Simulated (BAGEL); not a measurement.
**HF/3-21G (density fitting with qzvpp-jkfit) run of BH2SOF (SMILES OB(F)S)**

Aim: the vertical singlet–triplet gap of BH2SOF at HF/3-21G (density fitting with qzvpp-jkfit), from 2 runs. 

The calculation is run with BAGEL 1.2.2.

1 further run of the same task is left out (set aside as unsound or not needed).

## Step 1: Starting point

BH2SOF: 6 atoms, total charge 0, spin state singlet. SMILES: `OB(F)S`. The coordinates come from a GFN2-xTB relaxation. This is one conformer, not always the lowest.

Bond lengths: O1–B2 1.328 Å, B2–F3 1.342 Å, B2–S4 1.799 Å, O1–H5 0.958 Å, S4–H6 1.328 Å. Angles: O1–B2–F3 120.2°, O1–B2–S4 120.8°, F3–B2–S4 119.1°, B2–O1–H5 117.8°, B2–S4–H6 95.8°.

## Step 2: A single-point energy at HF/3-21G (density fitting with qzvpp-jkfit)

File input.json:

```json
{ "bagel": [

{
  "title": "molecule",
  "basis": "3-21g",
  "df_basis": "qzvpp-jkfit",
  "angstrom": "true",
  "geometry": [
    { "atom": "O", "xyz": [       1.262180,       0.661290,      -0.154460 ] },
    { "atom": "B", "xyz": [       0.132710,      -0.021480,      -0.005410 ] },
    { "atom": "F", "xyz": [       0.165960,      -1.353650,       0.149750 ] },
    { "atom": "S", "xyz": [      -1.457890,       0.819010,      -0.008680 ] },
    { "atom": "H", "xyz": [       2.085120,       0.170590,      -0.147620 ] },
    { "atom": "H", "xyz": [      -2.188080,      -0.275760,       0.166420 ] }
  ]
},

{
  "title": "hf"
},

{
  "title": "print",
  "file": "orbitals.molden",
  "orbitals": "true"
}

]}
```

Started as:

```sh
$ BAGEL_NUM_THREADS=1 BAGEL input.json > input.out
```

The program printed:

```text
* using 1 threads per process

  ===============================================================
  ===============================================================

  *** Geometry ***

  { "atom" : "O", "xyz" : [      2.385175,      1.249657,     -0.291887 ] },
  { "atom" : "B", "xyz" : [      0.250786,     -0.040591,     -0.010223 ] },
  { "atom" : "F", "xyz" : [      0.313619,     -2.558028,      0.282986 ] },
  { "atom" : "S", "xyz" : [     -2.755013,      1.547705,     -0.016403 ] },
  { "atom" : "H", "xyz" : [      3.940306,      0.322368,     -0.278961 ] },
  { "atom" : "H", "xyz" : [     -4.134872,     -0.521111,      0.314488 ] },

  Number of auxiliary basis functions:      393

  Since a DF basis is specified, we compute 2- and 3-index integrals:
    o Being stored without compression. Storage requirement is 0.006 GB

  Number of basis functions:       44
  Number of electrons      :       40

    * METHOD: MOLECULE                             0.09

  *** RHF ***

  === Nuclear Repulsion ===
   147.2457428121

      * DIIS with orbital gradients will be used.

  === RHF iteration (3-21g) ===
      0       -594.61672915          0.03147964           0.02
      1       -594.72961524          0.01721216           0.02
      2       -594.76348387          0.00137898           0.02
      3       -594.76406559          0.00027348           0.02
      4       -594.76409072          0.00009147           0.02
      5       -594.76409357          0.00002980           0.02
      6       -594.76409378          0.00000992           0.02
      7       -594.76409381          0.00000244           0.02
      8       -594.76409381          0.00000102           0.02
      9       -594.76409382          0.00000040           0.02
     10       -594.76409382          0.00000008           0.02
     11       -594.76409382          0.00000004           0.02
     12       -594.76409382          0.00000001           0.02
     13       -594.76409382          0.00000000           0.02
    * SCF iteration converged.

    * Permanent dipole moment:
           (   -0.689483,     0.712049,    -0.042017) a.u.

    * METHOD: HF                                   0.33

    * METHOD: PRINT                                0.00

  ===============================================================
```

Run time: 0.59 s. Hardware: 1 thread of Arm Neoverse V2, shared host.

## Step 3: The triplet at the same level

input.json, as its differences from that of step 2:

```diff
@@ -6,3 +6,3 @@
   "df_basis": "qzvpp-jkfit",
-  "angstrom": "true",
+  "angstrom": true,
   "geometry": [
@@ -18,3 +18,4 @@
 {
-  "title": "hf"
+  "title": "uhf",
+  "nopen": 2
 },
@@ -24,3 +25,3 @@
   "file": "orbitals.molden",
-  "orbitals": "true"
+  "orbitals": true
 }
```

Started as:

```sh
$ BAGEL_NUM_THREADS=1 BAGEL input.json > input.out
```

The program printed:

```text
* using 1 threads per process

  ===============================================================
  ===============================================================

  *** Geometry ***

  { "atom" : "O", "xyz" : [      2.385175,      1.249657,     -0.291887 ] },
  { "atom" : "B", "xyz" : [      0.250786,     -0.040591,     -0.010223 ] },
  { "atom" : "F", "xyz" : [      0.313619,     -2.558028,      0.282986 ] },
  { "atom" : "S", "xyz" : [     -2.755013,      1.547705,     -0.016403 ] },
  { "atom" : "H", "xyz" : [      3.940306,      0.322368,     -0.278961 ] },
  { "atom" : "H", "xyz" : [     -4.134872,     -0.521111,      0.314488 ] },

  Number of auxiliary basis functions:      393

  Since a DF basis is specified, we compute 2- and 3-index integrals:
    o Being stored without compression. Storage requirement is 0.006 GB

  Number of basis functions:       44
  Number of electrons      :       40

    * METHOD: MOLECULE                             0.09

  *** Open-shell HF ***

  === Nuclear Repulsion ===
   147.2457428121

      * DIIS with orbital gradients will be used.

  === UHF iteration (3-21g) ===
      0       -594.25278260          0.06659665           0.04
      1       -594.40271593          0.04906233           0.04
      2       -594.46765376          0.03054555           0.04
      3       -594.50099529          0.00292232           0.04
      4       -594.50773918          0.00151978           0.04
      5       -594.51009533          0.00064868           0.04
      6       -594.51114642          0.00033002           0.04
      7       -594.51162103          0.00015398           0.04
      8       -594.51171162          0.00006355           0.04
      9       -594.51172291          0.00002519           0.04
     10       -594.51172378          0.00000667           0.04
     11       -594.51172388          0.00000207           0.04
     12       -594.51172390          0.00000095           0.04
     13       -594.51172390          0.00000050           0.04
     14       -594.51172390          0.00000027           0.04
     15       -594.51172390          0.00000015           0.04
     16       -594.51172390          0.00000008           0.04
     17       -594.51172390          0.00000004           0.04
     18       -594.51172390          0.00000002           0.04
     19       -594.51172390          0.00000001           0.04
     20       -594.51172390          0.00000001           0.04
     21       -594.51172390          0.00000001           0.04
    * SCF iteration converged.

    * S^2 (UHF) is 2.0055

    * Permanent dipole moment:
           (   -1.415896,     0.082750,     0.077146) a.u.

    * METHOD: UHF                                  0.98

    * METHOD: PRINT                                0.00

  ===============================================================
```

Run time: 1.2 s. Hardware: 1 thread of Arm Neoverse V2, shared host.

## Step 4: What came out

At HF/3-21G (density fitting with qzvpp-jkfit):

```
                                        quantity          value
                           singlet: total energy  -594.76409 Eh
                          singlet: dipole moment         2.52 D
                            singlet: HOMO energy      -10.85 eV
                            singlet: LUMO energy        5.15 eV
                          singlet: HOMO–LUMO gap       16.00 eV
                           triplet: total energy  -594.51172 Eh
                          triplet: dipole moment         3.61 D
                                   triplet: ⟨S²⟩          2.006
vertical energy of the triplet above the singlet       6.867 eV
```

In words: At this shape the triplet lies 6.87 eV (663 kJ/mol) above the singlet.
